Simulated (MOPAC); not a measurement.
# SiN2H5OF (SMILES N[Si](N)(O)F) at PM7-HH, part 2 of 2

MOPAC 23.2.5. The steps go on from the part before.

### Step 3. The doublet cation: a structure relaxation at PM7-HH

Contents of job.mop:

```
GNORM=0.05 CYCLES=300 CHARGE=1 DISP PM7-HH AUX(PRECISION=6) THREADS=1
FH5N2OSi, PM7-HH

N -0.382563 1 1.557387 1 -0.025526 1
Si 0.062310 1 -0.125313 1 -0.316848 1
N -0.543269 1 -1.080220 1 1.035049 1
O 1.623150 1 -0.271261 1 -0.506488 1
F -0.568349 1 -0.724628 1 -1.637987 1
H -1.299332 1 1.734740 1 0.392505 1
H -0.115736 1 2.249630 1 -0.726878 1
H -0.481504 1 -2.098509 1 0.930835 1
H -0.277701 1 -0.753362 1 1.969450 1
H 2.209949 1 0.080076 1 -1.175399 1
```

Started as:

```console
$ mopac job.mop
```

job.out:

```text
MOPAC v23.2.5
PM7-HH CALCULATION RESULTS

 *  PM7        - The PM7 Hamiltonian to be used
 *
 *
 *
 *                 CHARGE ON SYSTEM = +1
 *
 *
 *
 *  THREADS=1  - MULTI-THREADING NOT USED
 *  CYCLES=    - DO A MAXIMUM OF 300 STEPS
 *  GNORM      - EXIT WHEN GRADIENT NORM DROPS BELOW 0.050
 *  AUX        - OUTPUT AUXILIARY INFORMATION
 *  DISP       - PRINT DISPERSION AND HYDROGEN BOND ENERGIES
GNORM=0.05 CYCLES=300 CHARGE=1 DISP PM7-HH AUX(PRECISION=6) THREADS=1
 FH5N2OSi, PM7-HH

   ATOM   CHEMICAL          X               Y               Z
  NUMBER   SYMBOL      (ANGSTROMS)     (ANGSTROMS)     (ANGSTROMS)

     1       N         -0.38256300  *   1.55738700  *  -0.02552600  *
     2      Si          0.06231000  *  -0.12531300  *  -0.31684800  *
     3       N         -0.54326900  *  -1.08022000  *   1.03504900  *
     4       O          1.62315000  *  -0.27126100  *  -0.50648800  *
     5       F         -0.56834900  *  -0.72462800  *  -1.63798700  *
     6       H         -1.29933200  *   1.73474000  *   0.39250500  *
     7       H         -0.11573600  *   2.24963000  *  -0.72687800  *
     8       H         -0.48150400  *  -2.09850900  *   0.93083500  *
     9       H         -0.27770100  *  -0.75336200  *   1.96945000  *
    10       H          2.20994900  *   0.08007600  *  -1.17539900  *

          CARTESIAN COORDINATES

    NO.       ATOM           X           Y           Z

     1         N         -0.3826      1.5574     -0.0255
     2        Si          0.0623     -0.1253     -0.3168
     3         N         -0.5433     -1.0802      1.0350
     4         O          1.6232     -0.2713     -0.5065
     5         F         -0.5683     -0.7246     -1.6380
     6         H         -1.2993      1.7347      0.3925
     7         H         -0.1157      2.2496     -0.7269
     8         H         -0.4815     -2.0985      0.9308
     9         H         -0.2777     -0.7534      1.9694
    10         H          2.2099      0.0801     -1.1754

           Empirical Formula: H5 N2 O Si F  =    10 atoms

      MOLECULAR POINT GROUP   :   C1

          UHF CALCULATION, NO. OF ALPHA ELECTRONS =   16
                           NO. OF BETA  ELECTRONS =   15

          Geometry optimization using EF

          DIAGONAL MATRIX USED AS START HESSIAN

 CYCLE:     1 TIME:   0.004 TIME LEFT:  2.00D  GRAD.:   121.929 HEAT:  25.10610
 CYCLE:     2 TIME:   0.004 TIME LEFT:  2.00D  GRAD.:   144.229 HEAT:  20.50986
 CYCLE:     3 TIME:   0.004 TIME LEFT:  2.00D  GRAD.:    80.160 HEAT:  15.13509
 CYCLE:     4 TIME:   0.004 TIME LEFT:  2.00D  GRAD.:    42.955 HEAT:  13.07967
 CYCLE:     5 TIME:   0.004 TIME LEFT:  2.00D  GRAD.:    34.160 HEAT:  12.19318
 CYCLE:     6 TIME:   0.004 TIME LEFT:  2.00D  GRAD.:    27.629 HEAT:  11.50794
 CYCLE:     7 TIME:   0.000 TIME LEFT:  2.00D  GRAD.:    14.851 HEAT:  11.08435
 CYCLE:     8 TIME:   0.000 TIME LEFT:  2.00D  GRAD.:    14.092 HEAT:  10.80687
 CYCLE:     9 TIME:   0.004 TIME LEFT:  2.00D  GRAD.:    18.262 HEAT:  10.46594
 CYCLE:    10 TIME:   0.000 TIME LEFT:  2.00D  GRAD.:    12.764 HEAT:  10.06343
 CYCLE:    11 TIME:   0.004 TIME LEFT:  2.00D  GRAD.:    11.440 HEAT:  9.838731
 CYCLE:    12 TIME:   0.000 TIME LEFT:  2.00D  GRAD.:    13.220 HEAT:  9.680661
 CYCLE:    13 TIME:   0.004 TIME LEFT:  2.00D  GRAD.:    21.425 HEAT:  9.231961
 CYCLE:    14 TIME:   0.000 TIME LEFT:  2.00D  GRAD.:    20.646 HEAT:  8.783939
 CYCLE:    15 TIME:   0.004 TIME LEFT:  2.00D  GRAD.:    15.781 HEAT:  8.375758
 CYCLE:    16 TIME:   0.004 TIME LEFT:  2.00D  GRAD.:    15.698 HEAT:  8.237226
 CYCLE:    17 TIME:   0.004 TIME LEFT:  2.00D  GRAD.:    25.037 HEAT:  8.182445
 CYCLE:    18 TIME:   0.000 TIME LEFT:  2.00D  GRAD.:     8.857 HEAT:  7.895601
 CYCLE:    19 TIME:   0.004 TIME LEFT:  2.00D  GRAD.:     7.201 HEAT:  7.737135
 CYCLE:    20 TIME:   0.000 TIME LEFT:  2.00D  GRAD.:    11.213 HEAT:  7.533720
 CYCLE:    21 TIME:   0.004 TIME LEFT:  2.00D  GRAD.:    14.298 HEAT:  7.318752
 CYCLE:    22 TIME:   0.000 TIME LEFT:  2.00D  GRAD.:    14.942 HEAT:  6.987699
 CYCLE:    23 TIME:   0.000 TIME LEFT:  2.00D  GRAD.:    15.935 HEAT:  6.701081
 CYCLE:    24 TIME:   0.004 TIME LEFT:  2.00D  GRAD.:    16.842 HEAT:  6.196687
 CYCLE:    25 TIME:   0.004 TIME LEFT:  2.00D  GRAD.:    11.658 HEAT:  5.930875
 CYCLE:    26 TIME:   0.000 TIME LEFT:  2.00D  GRAD.:     9.025 HEAT:  5.707008
 CYCLE:    27 TIME:   0.004 TIME LEFT:  2.00D  GRAD.:     9.221 HEAT:  5.548169
 CYCLE:    28 TIME:   0.000 TIME LEFT:  2.00D  GRAD.:     4.635 HEAT:  5.481412
 CYCLE:    29 TIME:   0.000 TIME LEFT:  2.00D  GRAD.:     2.796 HEAT:  5.453671
 CYCLE:    30 TIME:   0.004 TIME LEFT:  2.00D  GRAD.:     2.323 HEAT:  5.444498
 CYCLE:    31 TIME:   0.000 TIME LEFT:  2.00D  GRAD.:     2.028 HEAT:  5.429564
 CYCLE:    32 TIME:   0.004 TIME LEFT:  2.00D  GRAD.:     1.748 HEAT:  5.419007
 CYCLE:    33 TIME:   0.000 TIME LEFT:  2.00D  GRAD.:     1.608 HEAT:  5.412142
 CYCLE:    34 TIME:   0.004 TIME LEFT:  2.00D  GRAD.:     1.775 HEAT:  5.404025
 CYCLE:    35 TIME:   0.000 TIME LEFT:  2.00D  GRAD.:     2.233 HEAT:  5.394077
 CYCLE:    36 TIME:   0.004 TIME LEFT:  2.00D  GRAD.:     2.497 HEAT:  5.383898
 CYCLE:    37 TIME:   0.000 TIME LEFT:  2.00D  GRAD.:     2.168 HEAT:  5.373231
 CYCLE:    38 TIME:   0.000 TIME LEFT:  2.00D  GRAD.:     1.566 HEAT:  5.367209
 CYCLE:    39 TIME:   0.004 TIME LEFT:  2.00D  GRAD.:     1.377 HEAT:  5.359993
 CYCLE:    40 TIME:   0.000 TIME LEFT:  2.00D  GRAD.:     1.271 HEAT:  5.357167
 CYCLE:    41 TIME:   0.004 TIME LEFT:  2.00D  GRAD.:     1.629 HEAT:  5.352382
 CYCLE:    42 TIME:   0.000 TIME LEFT:  2.00D  GRAD.:     1.338 HEAT:  5.349236
 CYCLE:    43 TIME:   0.004 TIME LEFT:  2.00D  GRAD.:     1.357 HEAT:  5.339501
 CYCLE:    44 TIME:   0.000 TIME LEFT:  2.00D  GRAD.:     1.397 HEAT:  5.331816
 CYCLE:    45 TIME:   0.004 TIME LEFT:  2.00D  GRAD.:     3.188 HEAT:  5.322243
 CYCLE:    46 TIME:   0.000 TIME LEFT:  2.00D  GRAD.:     1.346 HEAT:  5.314159
 CYCLE:    47 TIME:   0.004 TIME LEFT:  2.00D  GRAD.:     1.312 HEAT:  5.309107
 CYCLE:    48 TIME:   0.004 TIME LEFT:  2.00D  GRAD.:     2.825 HEAT:  5.272253
 CYCLE:    49 TIME:   0.000 TIME LEFT:  2.00D  GRAD.:     7.121 HEAT:  5.258129
 CYCLE:    50 TIME:   0.004 TIME LEFT:  2.00D  GRAD.:     4.885 HEAT:  5.214429
 CYCLE:    51 TIME:   0.004 TIME LEFT:  2.00D  GRAD.:     3.563 HEAT:  5.179488
 CYCLE:    52 TIME:   0.000 TIME LEFT:  2.00D  GRAD.:     4.170 HEAT:  5.135726
 CYCLE:    53 TIME:   0.004 TIME LEFT:  2.00D  GRAD.:     8.147 HEAT:  5.099880
 CYCLE:    54 TIME:   0.000 TIME LEFT:  2.00D  GRAD.:     4.899 HEAT:  5.066804
 CYCLE:    55 TIME:   0.004 TIME LEFT:  2.00D  GRAD.:     4.420 HEAT:  5.007036
 CYCLE:    56 TIME:   0.000 TIME LEFT:  2.00D  GRAD.:     4.354 HEAT:  4.987872
 CYCLE:    57 TIME:   0.004 TIME LEFT:  2.00D  GRAD.:     2.903 HEAT:  4.974927
 CYCLE:    58 TIME:   0.000 TIME LEFT:  2.00D  GRAD.:     2.430 HEAT:  4.966271
 CYCLE:    59 TIME:   0.004 TIME LEFT:  2.00D  GRAD.:     4.727 HEAT:  4.934480
 CYCLE:    60 TIME:   0.004 TIME LEFT:  2.00D  GRAD.:     5.481 HEAT:  4.909951
 CYCLE:    61 TIME:   0.000 TIME LEFT:  2.00D  GRAD.:     4.674 HEAT:  4.863596
 CYCLE:    62 TIME:   0.000 TIME LEFT:  2.00D  GRAD.:     2.419 HEAT:  4.858472
 CYCLE:    63 TIME:   0.004 TIME LEFT:  2.00D  GRAD.:     2.189 HEAT:  4.834440
 CYCLE:    64 TIME:   0.000 TIME LEFT:  2.00D  GRAD.:     7.043 HEAT:  4.823783
 CYCLE:    65 TIME:   0.004 TIME LEFT:  2.00D  GRAD.:     2.275 HEAT:  4.802637
 CYCLE:    66 TIME:   0.004 TIME LEFT:  2.00D  GRAD.:     2.299 HEAT:  4.791283
 CYCLE:    67 TIME:   0.000 TIME LEFT:  2.00D  GRAD.:     3.373 HEAT:  4.763843
 CYCLE:    68 TIME:   0.004 TIME LEFT:  2.00D  GRAD.:     3.214 HEAT:  4.746865
 CYCLE:    69 TIME:   0.000 TIME LEFT:  2.00D  GRAD.:     1.820 HEAT:  4.735174
 CYCLE:    70 TIME:   0.004 TIME LEFT:  2.00D  GRAD.:     1.958 HEAT:  4.726012
 CYCLE:    71 TIME:   0.000 TIME LEFT:  2.00D  GRAD.:     1.485 HEAT:  4.722783
 CYCLE:    72 TIME:   0.004 TIME LEFT:  2.00D  GRAD.:     2.295 HEAT:  4.713559
 CYCLE:    73 TIME:   0.000 TIME LEFT:  2.00D  GRAD.:     1.319 HEAT:  4.709046
 CYCLE:    74 TIME:   0.004 TIME LEFT:  2.00D  GRAD.:     1.373 HEAT:  4.706036
 CYCLE:    75 TIME:   0.000 TIME LEFT:  2.00D  GRAD.:     1.110 HEAT:  4.704419
 CYCLE:    76 TIME:   0.004 TIME LEFT:  2.00D  GRAD.:     0.661 HEAT:  4.703802
 CYCLE:    77 TIME:   0.000 TIME LEFT:  2.00D  GRAD.:     0.492 HEAT:  4.703190
 CYCLE:    78 TIME:   0.004 TIME LEFT:  2.00D  GRAD.:     0.414 HEAT:  4.702574
 CYCLE:    79 TIME:   0.000 TIME LEFT:  2.00D  GRAD.:     0.320 HEAT:  4.702156
 CYCLE:    80 TIME:   0.004 TIME LEFT:  2.00D  GRAD.:     0.298 HEAT:  4.701931
 CYCLE:    81 TIME:   0.000 TIME LEFT:  2.00D  GRAD.:     0.253 HEAT:  4.701823
 CYCLE:    82 TIME:   0.000 TIME LEFT:  2.00D  GRAD.:     0.214 HEAT:  4.701722
 CYCLE:    83 TIME:   0.004 TIME LEFT:  2.00D  GRAD.:     0.183 HEAT:  4.701617
 CYCLE:    84 TIME:   0.000 TIME LEFT:  2.00D  GRAD.:     0.245 HEAT:  4.701519
 CYCLE:    85 TIME:   0.004 TIME LEFT:  2.00D  GRAD.:     0.178 HEAT:  4.701369
 CYCLE:    86 TIME:   0.000 TIME LEFT:  2.00D  GRAD.:     0.111 HEAT:  4.701326
 CYCLE:    87 TIME:   0.004 TIME LEFT:  2.00D  GRAD.:     0.123 HEAT:  4.701322
 CYCLE:    88 TIME:   0.000 TIME LEFT:  2.00D  GRAD.:     0.051 HEAT:  4.701285
 CYCLE:    89 TIME:   0.004 TIME LEFT:  2.00D  GRAD.:     0.053 HEAT:  4.701294
 CYCLE:    90 TIME:   0.000 TIME LEFT:  2.00D  GRAD.:     0.041 HEAT:  4.701285

     GRADIENT =  0.04070 IS LESS THAN CUTOFF =  0.05000

 -------------------------------------------------------------------------------
 GNORM=0.05 CYCLES=300 CHARGE=1 DISP PM7-HH AUX(PRECISION=6) THREADS=1
 FH5N2OSi, PM7-HH

     GEOMETRY OPTIMISED USING EIGENVECTOR FOLLOWING (EF).
     SCF FIELD WAS ACHIEVED

                              PM7-HH CALCULATION

          FINAL HEAT OF FORMATION =          4.70129 KCAL/MOL =      19.67018 KJ/MOL

          TOTAL ENERGY            =     -29944.30289 KCAL/MOL = ELECTRONIC ENERGY + CORE-CORE REPULSION
          ENERGY OF ATOMS         =      29944.70004 KCAL/MOL
                              SUM =          0.39715 KCAL/MOL
          DISPERSION ENERGY       =         -0.53410 KCAL/MOL
          H - H CORRECTION ENERGY =          4.38262 KCAL/MOL
          MM CORR. FOR Si-O-H     =          0.45561 KCAL/MOL
                              SUM =          4.70129 KCAL/MOL = FINAL HEAT OF FORMATION

          TOTAL ENERGY            =      -1298.50787 EV
          ELECTRONIC ENERGY       =      -3714.02071 EV
          CORE-CORE REPULSION     =       2415.51283 EV
          COSMO AREA              =        114.41 SQUARE ANGSTROMS
          COSMO VOLUME            =        100.78 CUBIC ANGSTROMS

          GRADIENT NORM           =          0.04070          =       0.01287 PER ATOM
          IONIZATION POTENTIAL    =         15.337571 EV
          ALPHA SOMO LUMO (EV)    =        -15.397 -5.609
          BETA  SOMO LUMO (EV)    =        -15.338 -7.230
          NO. OF ALPHA ELECTRONS  =         16
          NO. OF BETA  ELECTRONS  =         15
          MOLECULAR WEIGHT        =         96.1362         POINT GROUP:  C1

          MOLECULAR DIMENSIONS (Angstroms)

            Atom       Atom       Distance
            H    10    H     6     4.44206
            H     8    H     7     4.25760
            H     9    F     5     3.47406

          SCF CALCULATIONS        =         99

          WALL-CLOCK TIME         =      0.195 SECONDS
          COMPUTATION TIME        =      0.192 SECONDS

   ATOM   CHEMICAL          X               Y               Z
  NUMBER   SYMBOL      (ANGSTROMS)     (ANGSTROMS)     (ANGSTROMS)

     1       N         -0.45706308  *   1.54153708  *  -0.17332812  *
     2      Si          0.09843387  *  -0.26295837  *  -0.33324245  *
     3       N         -0.35279053  *  -1.14915371  *   1.04233966  *
     4       O          1.58303630  *   0.07360904  *  -0.54228385  *
     5       F         -0.71024325  *  -0.70191908  *  -1.58604543  *
     6       H         -1.40651452  *   1.86728810  *  -0.39224382  *
     7       H          0.19276651  *   2.26504386  *   0.16494903  *
     8       H         -1.20844487  *  -1.72283237  *   1.09381186  *
     9       H          0.23931744  *  -1.19965126  *   1.88470331  *
    10       H          2.37138101  *  -0.42724507  *  -0.83324935  *

                             CARTESIAN COORDINATES

   1    N       -0.457063080     1.541537084    -0.173328122
   2   Si        0.098433868    -0.262958370    -0.333242452
   3    N       -0.352790534    -1.149153714     1.042339658
   4    O        1.583036298     0.073609036    -0.542283853
   5    F       -0.710243246    -0.701919078    -1.586045430
   6    H       -1.406514520     1.867288103    -0.392243820
   7    H        0.192766511     2.265043864     0.164949030
   8    H       -1.208444873    -1.722832373     1.093811864
   9    H        0.239317438    -1.199651259     1.884703306
  10    H        2.371381012    -0.427245071    -0.833249349

           Empirical Formula: H5 N2 O Si F  =    10 atoms

      MOLECULAR POINT GROUP   :   C1

          ALPHA EIGENVALUES
 -45.72719 -41.99226 -40.53213 -35.35713 -24.49415 -23.40555 -22.38100 -21.85047
 -21.58500 -21.01898 -20.02404 -19.72594 -18.97983 -18.45786 -17.98618 -15.39652
  -5.60886  -4.50473  -4.21994  -2.50438  -0.82897   0.00350   0.71451   1.90113
   2.13923  18.05475  18.56512  18.77875  19.74828  20.06713

           BETA EIGENVALUES
 -45.72361 -40.69361 -39.35887 -35.33954 -24.22894 -22.94299 -22.25489 -21.59964
 -21.43593 -20.97634 -19.76256 -19.60775 -18.35883 -17.94852 -15.33757  -7.22956
  -5.28629  -4.52208  -4.02088  -2.19429  -0.54447   0.38946   0.72178   1.92393
   2.17884  18.09114  18.56506  18.79167  19.75624  20.05959

              NET ATOMIC CHARGES AND DIPOLE CONTRIBUTIONS

  ATOM NO.   TYPE          CHARGE      No. of ELECS.   s-Pop       p-Pop       d-Pop
    1          N          -0.123404        5.1234     1.56818     3.55522
    2         Si           0.741996        3.2580     0.63952     2.19374     0.42474
    3          N          -0.547241        5.5472     1.50631     4.04093
    4          O          -0.582614        6.5826     1.65140     4.93121
    5          F          -0.213736        7.2137     1.91957     5.29416
    6          H           0.310581        0.6894     0.68942
    7          H           0.313637        0.6864     0.68636
    8          H           0.331923        0.6681     0.66808
    9          H           0.327482        0.6725     0.67252
   10          H           0.441374        0.5586     0.55863
 DIPOLE           X         Y         Z       TOTAL
 POINT-CHG.    -0.655     3.005     3.628     4.756
 HYBRID         0.113     0.278    -0.204     0.363
 SUM           -0.541     3.283     3.424     4.775

          ATOMIC ORBITAL ELECTRON POPULATIONS

     Atom    s        px        py        pz      x^2-y^2     xz        z^2       yz        xy
    1  N   1.56818   1.21007   1.30786   1.03730
    2 Si   0.63952   0.68387   0.74842   0.76145   0.09867   0.09212   0.08696   0.06823   0.07877
    3  N   1.50631   1.31492   1.46260   1.26341
    4  O   1.65140   1.43048   1.69518   1.80555
    5  F   1.91957   1.80554   1.87953   1.60910
    6  H   0.68942
    7  H   0.68636
    8  H   0.66808
    9  H   0.67252
   10  H   0.55863

                    (SZ)    =    0.500000
                    (S**2)  =    0.760256

          ATOMIC ORBITAL SPIN POPULATIONS

    Atom   Total    s     px     py     pz   x^2-y^2  xz     z^2    yz     xy
         Atomic
    1  N  1.1025  0.042  0.120  0.090  0.850
    2 Si -0.0418 -0.010 -0.004 -0.017 -0.011 -0.002  0.000 -0.001  0.004 -0.001
    3  N  0.0270  0.001  0.000  0.031 -0.005
    4  O  0.0022 -0.001  0.000 -0.001  0.003
    5  F  0.0007 -0.000 -0.001  0.001  0.000
    6  H -0.0443 -0.044
    7  H -0.0444 -0.044
    8  H -0.0002 -0.000
    9  H -0.0001 -0.000
   10  H -0.0015 -0.001

 *                    *
 * JOB ENDED NORMALLY *
 *                    *

 TOTAL JOB TIME:             0.20 SECONDS

 == MOPAC DONE ==
```

It took 0.22 s on 1 thread of Intel Xeon 6975P-C (Granite Rapids), shared host.

The path in brief:

| step | energy from the first frame kept (eV) | largest force (eV/Å) |
| --- | --- | --- |
| 0 | 0.0000 | 4.0981 |
| 4 | -0.5600 | 0.6874 |
| 8 | -0.6349 | 0.4000 |
| 12 | -0.6884 | 0.4795 |
| 16 | -0.7339 | 0.6605 |
| 20 | -0.7713 | 0.4043 |
| 24 | -0.8315 | 0.2694 |
| 28 | -0.8522 | 0.0731 |
| 32 | -0.8540 | 0.0371 |
| 36 | -0.8557 | 0.0472 |
| 40 | -0.8566 | 0.0426 |
| 44 | -0.8579 | 0.0754 |
| 48 | -0.8607 | 0.2178 |
| 52 | -0.8676 | 0.2349 |
| 56 | -0.8730 | 0.0756 |
| 60 | -0.8778 | 0.1254 |
| 64 | -0.8804 | 0.0552 |
| 68 | -0.8834 | 0.0426 |
| 72 | -0.8845 | 0.0326 |
| 76 | -0.8848 | 0.0106 |
| 80 | -0.8848 | 0.0063 |
| 84 | -0.8848 | 0.0047 |
| 88 | -0.8848 | 0.0013 |
| 89 | -0.8848 | 0.0009 |

After the run. Bond lengths: N1–Si2 1.895 Å, Si2–N3 1.697 Å, Si2–O4 1.537 Å, Si2–F5 1.554 Å, N1–H6 1.027 Å, N1–H7 1.030 Å, N3–H8 1.031 Å, N3–H9 1.031 Å, O4–H10 0.978 Å. Some angles: N1–Si2–N3 110.5°, N1–Si2–O4 94.9°, N1–Si2–F5 100.6°, N3–Si2–O4 118.8°, N3–Si2–F5 111.6°, O4–Si2–F5 117.1°, Si2–N1–H6 123.7°, Si2–N1–H7 120.8°, Si2–N3–H8 123.5°, Si2–N3–H9 122.4°.

### Step 4. Outcome

What follows sums up all 2 parts.

At PM7-HH:

```
                                                               quantity            value
                                 run 1, PM7-HH: total energy at the end     -48.02915 Eh
                                           run 1, PM7-HH: dipole moment           1.48 D
                                             run 1, PM7-HH: HOMO energy         -9.76 eV
                                             run 1, PM7-HH: LUMO energy          0.72 eV
                                           run 1, PM7-HH: HOMO–LUMO gap         10.48 eV
                                       run 1, PM7-HH: dispersion energy     -2.07 kJ/mol
                                       run 1, PM7-HH: heat of formation  -189.5 kcal/mol
                                doublet cation: total energy at the end     -47.71928 Eh
                             doublet cation: HOMO energy (over α and β)        -15.34 eV
                             doublet cation: LUMO energy (over α and β)         -7.23 eV
                                      doublet cation: dispersion energy     -2.23 kJ/mol
                                      doublet cation: heat of formation     4.7 kcal/mol
                                                   doublet cation: ⟨S²⟩            0.760
adiabatic ionisation energy (to the doublet cation, no zero-point term)         8.423 eV
```

**Reading.** The adiabatic ionisation energy (to the doublet cation, no zero-point term) is 8.42 eV (194 kcal/mol). The optimisation (run 1, PM7-HH) took 84 steps and changed the energy by -0.291 eV. The optimisation (doublet cation) took 89 steps and changed the energy by -0.885 eV.
